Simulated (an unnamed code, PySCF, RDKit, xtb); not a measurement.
**Isomers of C16H11NS, a sample narrowed down**

A sample of isomers of C16H11NS is drawn. Aim: find which of them has the lowest free energy at 298.15 K, then its properties. The sample is small against all isomers, and the most stable one of this formula need not be in it. One structure proposed beforehand is put among the starts (marked given), to see whether the search confirms or beats it.

Plan: many cheap relaxations first (GFN2-xTB), then density-functional screening, relaxation at r2SCAN-D4/def2-SVP, vibrations (at GFN2-xTB) and a final energy. The numbers are computed, not measured.

12 further runs of the same task are left out: 12 set aside as unsound or not needed.

## (1) Drawing up candidates

Isomers were drawn by moving bonds and hydrogen atoms under normal valences; this is a sample, not all of them. O–O, O–halogen and N–halogen bonds and N–N–N chains are not drawn. That gives 24 candidates, of which 1 could not be built in three dimensions.

c063 C1=C(c2ccn(-c3cccs3)c2)c2ccccc21; c097 c1ccsc2ccc3cc(c-2cc1)-c1ccn-3c1; c165 Cc1nc2c3ccccc3c3ccccc3c2s1; c191 C[C@@H]1C=C2c3sc4cccc1c4c3-c1ccn2c1; c242 C=C/C=C\n1c2cc3c4ccccc4sc3c1c2; c275 C=C/C=C/n1c2cc3c4ccccc4sc3c1c2; c284 c1ccc(-n2c3ccccc3c3sccc32)cc1; c302 c1ccc2c(c1)sc1ccc(-n3cccc3)cc12; c303 c1ccc2c(c1)sc1c(-n3cccc3)cccc12; c314 C1=C2S[C@H]3C/C=C/C=C/2C2=CC(=C1)n1cc2cc13; c354 C1=CC=C2C(=Cc3ccc2sc2ccn3c2)C=C1; c405 C1=C2S[C@@H]3C/C=C/C=C4\C5=CC=C(C=C24)N1C3=C5; c407 C=C/C=C1/c2sc3ccccc3c2-c2ccn1c2; c522 C1=C2c3sc4ccccc4c3C[C@@H]1c1ccn2c1; c533 c1ccc(-n2ccc3c4ccsc4ccc32)cc1; c643 C1=C2c3ccn(c3)/C1=C\C=C\Sc1ccccc12; c649 Cc1ccc2c(c1)sc1c3ccccc3ncc21; c677 C=C/C=C1\c2sc3ccccc3c2-c2ccn1c2; c778 C1=C2S[C@@H]3C/C=C/C=C\2C2=CC(=C1)n1cc2cc13; c780 C1=C2S[C@H]3C/C=C/C=C4/C5=CC=C(C=C24)N1C3=C5; c793 C1=C2c3ccn(c3)/C1=C/C=C/Sc1ccccc12; c860 Cc1ccc2nc3sc4ccccc4c3cc2c1; c922 C=C/C=C1\C2=CC=C3C=C1c1cc4n3c1C[C@@H]4S2.

Candidates are built by distance geometry, with a force field where one applies, in up to four conformers (letters a to d).

## (2) Search with GFN2-xTB

All 99 starts are relaxed the same way. One of them, c291a (drawn by moving bonds of c860a, generation 2, embedded by distance geometry and MMFF94), in full:

start.xyz

```xyz
29
c291a
C     -2.587841     4.507232    -0.545002
C     -1.333463     3.731990    -0.464276
C     -0.082603     4.387460    -0.563094
C      1.115601     3.582650    -0.502822
C      1.074045     2.265180    -0.258328
C     -0.117680     1.634090    -0.104311
C     -1.333601     2.343420    -0.195298
C     -0.230865     0.148748     0.145642
C      0.814222    -0.716337     0.218543
C      2.284859    -0.240805     0.072734
C      2.817863    -2.443885     0.268416
C      2.650404    -3.216678    -0.921465
C      1.402662    -3.460444    -1.337451
C      0.330713    -2.904144    -0.640918
C      0.632292    -2.146991     0.519092
C      1.806850    -2.598356     1.179687
N      3.269936    -1.095618     0.096556
S      2.650523     1.446002    -0.149904
H     -3.427908     3.856545    -0.941520
H     -2.512299     5.341976    -1.180551
H     -2.904041     4.787084     0.464344
H     -0.044647     5.440961    -0.812489
H      2.068842     4.189492    -0.610499
H     -2.300080     1.846223    -0.107565
H     -1.216732    -0.206419     0.275042
H      3.513073    -3.291625    -1.637790
H      1.158376    -3.962940    -2.282197
H     -0.664320    -2.841127    -1.119750
H      1.941628    -2.109075     2.141905
```

Run with:

```
$ xtb start.xyz --gfn 2 --opt
```

Log (excerpt; [...] marks lines left out):

```text
* xtb version 6.7.1
[...]
          :  # basis functions                  89          :
[...]
          :  # electrons                        86          :
[...]
          :  Hamiltonian                  GFN2-xTB          :
[...]
          :  net charge                          0          :
          :  unpaired electrons                  0          :
[...]
   *** convergence criteria satisfied after 15 iterations ***
[...]
   *** GEOMETRY OPTIMIZATION CONVERGED AFTER 45 ITERATIONS ***
[...]
   *** convergence criteria satisfied after 3 iterations ***
[...]
         ::                     SUMMARY                     ::
         :::::::::::::::::::::::::::::::::::::::::::::::::::::
         :: total energy             -45.925548318192 Eh    ::
         :: gradient norm              0.000462742970 Eh/a0 ::
         :: HOMO-LUMO gap              1.921004231574 eV    ::
         ::.................................................::
         :: SCC energy               -46.688614483067 Eh    ::
         :: -> isotropic ES            0.014206580370 Eh    ::
         :: -> anisotropic ES          0.002822306012 Eh    ::
         :: -> anisotropic XC          0.027100882369 Eh    ::
         :: -> dispersion             -0.034272192696 Eh    ::
         :: repulsion energy           0.763066164874 Eh    ::
         :: add. restraining           0.000000000000 Eh    ::
         :: total charge              -0.000000000000 e     ::
         :::::::::::::::::::::::::::::::::::::::::::::::::::::
[...]
        43        2.0000           -0.3573013              -9.7227 (HOMO)
        44                         -0.2867057              -7.8017 (LUMO)
[...]
          | TOTAL ENERGY              -45.925548318192 Eh   |
          | GRADIENT NORM               0.000462742970 Eh/α |
          | HOMO-LUMO GAP               1.921004231574 eV   |
           -------------------------------------------------
[...]
```

## (3) The minima found

99 of the 99 relaxations converged; 6 ended on a minimum already found. 93 distinct structures remain, the lowest 22 here:

| label | start | SMILES after | spin | energy (kcal/mol) | note |
| --- | --- | --- | --- | --- | --- |
| c165a | drawn | Cc1nc2c3ccccc3c3ccccc3c2s1 | singlet | 0.0 |  |
| c649a | drawn | Cc1ccc2c(c1)sc1c3ccccc3ncc21 | singlet | 3.9 |  |
| c860a | drawn | Cc1ccc2nc3sc4ccccc4c3cc2c1 | singlet | 5.2 |  |
| c902a | drawn | Cc1cccc2nc3sc4ccccc4c3cc12 | singlet | 6.0 |  |
| c303a | drawn | c1ccc2c(c1)sc1c(-n3cccc3)cccc12 | singlet | 11.3 |  |
| c302a | given | c1ccc2c(c1)sc1ccc(-n3cccc3)cc12 | singlet | 11.8 |  |
| c533a | drawn | c1ccc(-n2ccc3c4ccsc4ccc32)cc1 | singlet | 12.1 |  |
| c284a | drawn | c1ccc(-n2c3ccccc3c3sccc32)cc1 | singlet | 16.9 |  |
| c106a | drawn | SC1=Nc2c(c3ccccc3c3ccccc23)C1 | singlet | 17.7 |  |
| c756a | drawn | C=c1sc2c(-n3cccc3)ccc3cccc1c32 | singlet | 23.5 |  |
| c884a | drawn | c1cc2cc3cccc(-n4cccc4)c3sc-2c1 | singlet | 42.2 |  |
| c546a | drawn | C=C1C=c2cc3c(nc2=CC1)sc1ccccc13 | singlet | 45.2 |  |
| c502a | drawn | C=C1C=Cc2c1cc1c3nc(C)sc3cccc2-1 | singlet | 59.8 |  |
| c081b | drawn | C#CC=c1c(=C)c2ccccc2c2nc(C)sc12 | singlet | 75.4 |  |
| c081a | drawn | C#CC=c1c(=C)c2ccccc2c2nc(C)sc12 | singlet | 75.5 |  |
| c573a | drawn | c1ccc(C2=N[C@@]34Cc5ccccc5[C@@]23S4)cc1 | singlet | 81.2 | bonds changed |
| c063b | drawn | C1=C(c2ccn(-c3cccs3)c2)c2ccccc21 | singlet | 83.1 |  |
| c063a | drawn | C1=C(c2ccn(-c3cccs3)c2)c2ccccc21 | singlet | 83.4 |  |
| c888b | drawn | CC1=CC=C1c1cc2cnc3ccccc3c2s1 | singlet | 87.8 |  |
| c888a | drawn | CC1=CC=C1c1cc2cnc3ccccc3c2s1 | singlet | 88.1 |  |
| c199a | drawn | c1ccc2c(c1)sc1cccn3ccc(cc12)c3 | singlet | 89.0 |  |
| c500a | drawn | Cc1nc2c(s1)C(c1cccc3ccccc13)=C2 | singlet | 91.1 |  |

## (4) Screening with a density functional

A choice of the minima (the low ones first, few conformers of a pattern, up to a cap) and the lowest that fell apart get a single point at r2SCAN-D4/def2-SVP on the tight-binding geometry, and one at HF/STO-3G for comparison. The lowest singlets are also tried as triplets at the same geometry (label ending in t). The first, c302a:

input.yaml

```yaml
crystal:
  periodic: [false, false, false]
  atoms:
    - {symbol: C, position_ang: [-4.893480, 0.759600, 0.000000]}
    - {symbol: C, position_ang: [-3.925230, 1.759290, 0.000000]}
    - {symbol: C, position_ang: [-2.582830, 1.441090, 0.000000]}
    - {symbol: C, position_ang: [-2.191880, 0.105180, 0.000000]}
    - {symbol: C, position_ang: [-3.183160, -0.891050, 0.000000]}
    - {symbol: C, position_ang: [-4.531320, -0.573390, 0.000000]}
    - {symbol: C, position_ang: [-0.892340, -1.860930, 0.000000]}
    - {symbol: C, position_ang: [0.284430, -2.589610, 0.000000]}
    - {symbol: C, position_ang: [1.488230, -1.918160, 0.000000]}
    - {symbol: C, position_ang: [1.547170, -0.516100, 0.000000]}
    - {symbol: C, position_ang: [2.973920, 1.499240, 0.000000]}
    - {symbol: C, position_ang: [4.310950, 1.761930, 0.000000]}
    - {symbol: C, position_ang: [4.977130, 0.517490, 0.000000]}
    - {symbol: C, position_ang: [4.017390, -0.449810, 0.000000]}
    - {symbol: C, position_ang: [0.356560, 0.203250, 0.000000]}
    - {symbol: C, position_ang: [-0.865220, -0.457240, 0.000000]}
    - {symbol: "N", position_ang: [2.781060, 0.142130, 0.000000]}
    - {symbol: S, position_ang: [-2.515590, -2.509050, 0.000000]}
    - {symbol: H, position_ang: [-5.939200, 1.027690, 0.000000]}
    - {symbol: H, position_ang: [-4.230370, 2.794940, 0.000000]}
    - {symbol: H, position_ang: [-1.835720, 2.220330, 0.000000]}
    - {symbol: H, position_ang: [-5.275290, -1.354770, 0.000000]}
    - {symbol: H, position_ang: [0.259460, -3.668010, 0.000000]}
    - {symbol: H, position_ang: [2.394230, -2.499990, 0.000000]}
    - {symbol: H, position_ang: [2.162270, 2.196490, 0.000000]}
    - {symbol: H, position_ang: [4.767280, 2.731980, 0.000000]}
    - {symbol: H, position_ang: [6.037360, 0.359060, 0.000000]}
    - {symbol: H, position_ang: [4.148460, -1.511720, 0.000000]}
    - {symbol: H, position_ang: [0.355720, 1.280110, 0.000000]}
basis:
  gaussian: {orbitals: def2-SVP}
hamiltonian: {xc: r2scan, dispersion: d4}
scf: {lower_state_search: off}
output: {orbitals: {seedname: orbitals}}
```

Run with:

```
$ dft run input.yaml --threads 8 --pin off --max-ram 20880MiB --events-out events.jsonl --progress --plain --runs-dir runs
```

Log (excerpt; [...] marks lines left out):

```text
Warning: RAYON_NUM_THREADS=8 ignored (pool sized by the plan → 8); use --threads N
Functional definition: r2SCAN
  name "r2SCAN"
[...]
3543 factors; their error is unknown
[...]
mean field -29068.98878861 eV, -1068.2656343131 hartree, gradient 6.2e-6 eV, S^2 0.000000; 0 other end points of the search recorded, 0 dependent functions left out
reference -29068.98880443 eV, -1068.2656348947 hartree; 65, 65 occupied and 246, 246 virtual orbitals, 3543 factors
Total energy: -29069.32898193 eV, -1068.2781361872 hartree
Checks for a lower state left out: stability, starts, cluster_reference, orbital_swaps, neighbouring_geometries, increment
```

Wall time 5.4 s (8 threads of Intel Xeon Platinum 8259CL at 2.50GHz (Skylake/Cascade Lake), shared host); peak memory 0.74 GiB.

Relative energies in kcal/mol, each column from its lowest structure that stays in one piece:

| label | SMILES | spin | GFN2-xTB | HF/STO-3G | r2SCAN-D4/def2-SVP |
| --- | --- | --- | --- | --- | --- |
| c165a | Cc1nc2c3ccccc3c3ccccc3c2s1 | singlet | 0.0 | 0.0 | 0.0 |
| c860a | Cc1ccc2nc3sc4ccccc4c3cc2c1 | singlet | 5.2 | 0.4 | 6.2 |
| c902a | Cc1cccc2nc3sc4ccccc4c3cc12 | singlet | 6.0 | 1.5 | 6.4 |
| c649a | Cc1ccc2c(c1)sc1c3ccccc3ncc21 | singlet | 3.9 | 0.7 | 6.4 |
| c106a | SC1=Nc2c(c3ccccc3c3ccccc23)C1 | singlet | 17.7 | 21.5 | 17.6 |
| c303a | c1ccc2c(c1)sc1c(-n3cccc3)cccc12 | singlet | 11.3 | 25.0 | 23.3 |
| c533a | c1ccc(-n2ccc3c4ccsc4ccc32)cc1 | singlet | 12.1 | 28.7 | 23.6 |
| c302a | c1ccc2c(c1)sc1ccc(-n3cccc3)cc12 | singlet | 11.8 | 24.4 | 24.2 |
| c284a | c1ccc(-n2c3ccccc3c3sccc32)cc1 | singlet | 16.9 | 34.3 | 28.9 |
| c756a | C=c1sc2c(-n3cccc3)ccc3cccc1c32 | singlet | 23.5 | 44.7 | 37.9 |
| c902at | Cc1cccc2nc3sc4ccccc4c3cc12 | triplet | – | – | 64.4 |
| c165at | Cc1nc2c3ccccc3c3ccccc3c2s1 | triplet | – | – | 65.4 |
| c860at | Cc1ccc2nc3sc4ccccc4c3cc2c1 | triplet | – | – | 65.5 |

## (5) Patterns that tight binding lost

Some ordinary bonding patterns rearranged or fell apart under GFN2-xTB. Their starts are relaxed at r2SCAN-D4/def2-SVP instead (label ending in r). The first, c778ar:

input.yaml

```yaml
basis:
  gaussian:
    orbitals: def2-SVP
crystal:
  periodic: [false, false, false]
  atoms:
    - {symbol: C, position_ang: [2.909248, -0.395643, -1.038466]}
    - {symbol: C, position_ang: [1.963809, 0.450206, -0.576084]}
    - {symbol: C, position_ang: [-0.673324, 0.141725, -1.447137]}
    - {symbol: C, position_ang: [-1.508471, 1.415080, -1.008057]}
    - {symbol: C, position_ang: [-0.941151, 2.557770, -0.154892]}
    - {symbol: C, position_ang: [0.059650, 2.531030, 0.749811]}
    - {symbol: C, position_ang: [0.670556, 1.352819, 1.367154]}
    - {symbol: C, position_ang: [1.363704, 0.375307, 0.817382]}
    - {symbol: C, position_ang: [1.244583, -1.010063, 1.545940]}
    - {symbol: C, position_ang: [2.117984, -1.923920, 1.087673]}
    - {symbol: C, position_ang: [1.561514, -2.266705, -0.295360]}
    - {symbol: C, position_ang: [2.348784, -1.745149, -1.344345]}
    - {symbol: C, position_ang: [-0.454567, -2.760570, 0.919430]}
    - {symbol: C, position_ang: [-0.218543, -1.559282, 1.616191]}
    - {symbol: C, position_ang: [-1.237130, -0.892209, 0.954929]}
    - {symbol: C, position_ang: [-0.728932, -1.020758, -0.440099]}
    - {symbol: N, position_ang: [0.120037, -2.213311, -0.346391]}
    - {symbol: S, position_ang: [0.857511, 0.866204, -1.945430]}
    - {symbol: H, position_ang: [3.409474, -0.153718, -2.008876]}
    - {symbol: H, position_ang: [-1.176787, -0.295869, -2.323633]}
    - {symbol: H, position_ang: [-1.855438, 1.876695, -1.932881]}
    - {symbol: H, position_ang: [-2.492260, 1.094707, -0.514092]}
    - {symbol: H, position_ang: [-1.359082, 3.530523, -0.382803]}
    - {symbol: H, position_ang: [0.358946, 3.502731, 1.235925]}
    - {symbol: H, position_ang: [0.294773, 1.241758, 2.392116]}
    - {symbol: H, position_ang: [2.234881, -2.900364, 1.610126]}
    - {symbol: H, position_ang: [1.966179, -1.920132, -2.400550]}
    - {symbol: H, position_ang: [-1.376019, -3.406709, 0.771507]}
    - {symbol: H, position_ang: [-1.839568, -0.056490, 1.241323]}
scf:
  lower_state_search: "off"
relax:
  f_tol: 0.01
hamiltonian:
  xc: r2scan
  dispersion: d4
output:
  orbitals: {seedname: orbitals}
```

Run with:

```
$ dft run input.yaml --threads 8 --pin off --max-ram 20880MiB --events-out events.jsonl --progress --plain --runs-dir runs
```

Log (excerpt; [...] marks lines left out):

```text
Warning: RAYON_NUM_THREADS=8 ignored (pool sized by the plan → 8); use --threads N
[...]
Functional definition: r2SCAN
  name "r2SCAN"
[...]
3543 factors; their error is unknown
[...]
mean field -29050.91168667 eV, -1067.6013130699 hartree, gradient 4.0e-6 eV, S^2 0.000000; 0 other end points of the search recorded, 0 dependent functions left out
[...]
reference -29050.91170072 eV, -1067.6013135861 hartree; 65, 65 occupied and 246, 246 virtual orbitals, 3543 factors
[...]
Atom 25 at     2.378013    -2.903237     1.082354 Å, force    -0.001861     0.000327    -0.000068 eV/Å
Atom 26 at     2.987893    -2.662378    -1.990954 Å, force    -0.002124     0.004037     0.002951 eV/Å
Atom 27 at    -0.437793    -3.696058     0.899411 Å, force     0.001986     0.002682    -0.002202 eV/Å
Atom 28 at    -1.927218     0.133461     1.318764 Å, force     0.000262    -0.001273     0.003152 eV/Å
Dipole moment:    -0.021906     0.040327    -0.030050 e Å
Checks for a lower state left out: stability, starts, cluster_reference, orbital_swaps, neighbouring_geometries, increment
```

It took 2.2 min on 8 threads of Intel Xeon Platinum 8259CL at 2.50GHz (Skylake/Cascade Lake), shared host; peak memory 0.91 GiB.

Energies at r2SCAN-D4/def2-SVP after that relaxation, from the lowest structure of the screen (which was not relaxed at this level):

```csv
label,SMILES,spin,energy (kcal/mol)
c778ar,C1=C[C@@]23[C@H]4C5=C6C=C([C@H]7C/C=C\C=C\5[C@@]12S7)N3[C@H]64,singlet,238.0
```

## (6) Third filter: density-functional geometries

5 candidates are relaxed at r2SCAN-D4/def2-SVP (chosen among the lowest in one piece, one conformer a pattern). The first, c302a:

input.yaml

```yaml
basis:
  gaussian:
    orbitals: def2-SVP
crystal:
  periodic: [false, false, false]
  atoms:
    - {symbol: C, position_ang: [-4.893480, 0.759600, 0.000000]}
    - {symbol: C, position_ang: [-3.925230, 1.759290, 0.000000]}
    - {symbol: C, position_ang: [-2.582830, 1.441090, 0.000000]}
    - {symbol: C, position_ang: [-2.191880, 0.105180, 0.000000]}
    - {symbol: C, position_ang: [-3.183160, -0.891050, 0.000000]}
    - {symbol: C, position_ang: [-4.531320, -0.573390, 0.000000]}
    - {symbol: C, position_ang: [-0.892340, -1.860930, 0.000000]}
    - {symbol: C, position_ang: [0.284430, -2.589610, 0.000000]}
    - {symbol: C, position_ang: [1.488230, -1.918160, 0.000000]}
    - {symbol: C, position_ang: [1.547170, -0.516100, 0.000000]}
    - {symbol: C, position_ang: [2.973920, 1.499240, 0.000000]}
    - {symbol: C, position_ang: [4.310950, 1.761930, 0.000000]}
    - {symbol: C, position_ang: [4.977130, 0.517490, 0.000000]}
    - {symbol: C, position_ang: [4.017390, -0.449810, 0.000000]}
    - {symbol: C, position_ang: [0.356560, 0.203250, 0.000000]}
    - {symbol: C, position_ang: [-0.865220, -0.457240, 0.000000]}
    - {symbol: N, position_ang: [2.781060, 0.142130, 0.000000]}
    - {symbol: S, position_ang: [-2.515590, -2.509050, 0.000000]}
    - {symbol: H, position_ang: [-5.939200, 1.027690, 0.000000]}
    - {symbol: H, position_ang: [-4.230370, 2.794940, 0.000000]}
    - {symbol: H, position_ang: [-1.835720, 2.220330, 0.000000]}
    - {symbol: H, position_ang: [-5.275290, -1.354770, 0.000000]}
    - {symbol: H, position_ang: [0.259460, -3.668010, 0.000000]}
    - {symbol: H, position_ang: [2.394230, -2.499990, 0.000000]}
    - {symbol: H, position_ang: [2.162270, 2.196490, 0.000000]}
    - {symbol: H, position_ang: [4.767280, 2.731980, 0.000000]}
    - {symbol: H, position_ang: [6.037360, 0.359060, 0.000000]}
    - {symbol: H, position_ang: [4.148460, -1.511720, 0.000000]}
    - {symbol: H, position_ang: [0.355720, 1.280110, 0.000000]}
scf:
  lower_state_search: off
hamiltonian:
  xc: {name: r2SCAN}
  dispersion: d4
magnetization:
  spin_polarized: false
  initial_magnetization: 0
relax:
  f_tol: 0.006
```

Run with:

```
$ dft run input.yaml --threads 8 --pin off --max-ram 20880MiB --events-out events.jsonl --progress --plain --runs-dir runs
```

Log (excerpt; [...] marks lines left out):

```text
Warning: RAYON_NUM_THREADS=8 ignored (pool sized by the plan → 8); use --threads N
[...]
Functional definition: r2SCAN
  name "r2SCAN"
[...]
3543 factors; their error is unknown
[...]
mean field -29068.98878429 eV, -1068.2656341544 hartree, gradient 7.9e-6 eV, S^2 0.000000; 0 other end points of the search recorded, 0 dependent functions left out
[...]
reference -29068.98880012 eV, -1068.2656347360 hartree; 65, 65 occupied and 246, 246 virtual orbitals, 3543 factors
[...]
Atom 25 at     4.799750     2.767679    -0.000000 Å, force    -0.000322    -0.000502     0.000000 eV/Å
Atom 26 at     6.094191     0.350247     0.000000 Å, force    -0.000655     0.000035    -0.000000 eV/Å
Atom 27 at     4.161791    -1.540456     0.000000 Å, force    -0.000465    -0.000032     0.000000 eV/Å
Atom 28 at     0.369552     1.296909    -0.000000 Å, force    -0.000777    -0.000344    -0.000000 eV/Å
Dipole moment:    -0.184472     0.022888    -0.000000 e Å
Checks for a lower state left out: stability, starts, cluster_reference, orbital_swaps, neighbouring_geometries, increment
```

It took 35 s on 8 threads of Intel Xeon Platinum 8259CL at 2.50GHz (Skylake/Cascade Lake), shared host; peak memory 0.76 GiB.

Energy change by step (eV): 0.0000, -0.1265, -0.1379, -0.1381, -0.1382.

After the run. Some bond lengths: C1–C2 1.406 Å, C2–C3 1.392 Å, C3–C4 1.405 Å, C4–C5 1.419 Å, C1–C6 1.394 Å, C5–C6 1.399 Å, C7–C8 1.397 Å, C8–C9 1.391 Å, C9–C10 1.414 Å, C11–C12 1.378 Å, C12–C13 1.425 Å, C13–C14 1.378 Å, C10–C15 1.400 Å, C4–C16 1.451 Å, C7–C16 1.416 Å, C15–C16 1.402 Å. Some angles: C1–C2–C3 120.5°, C2–C1–C6 120.9°, C2–C3–C4 119.8°, C3–C4–C5 118.8°, C3–C4–C16 129.3°, C5–C4–C16 111.8°, C4–C5–C6 121.6°, C4–C5–S18 112.5°, C6–C5–S18 125.9°, C1–C6–C5 118.4°.

(Continued in part 2 of 3.)
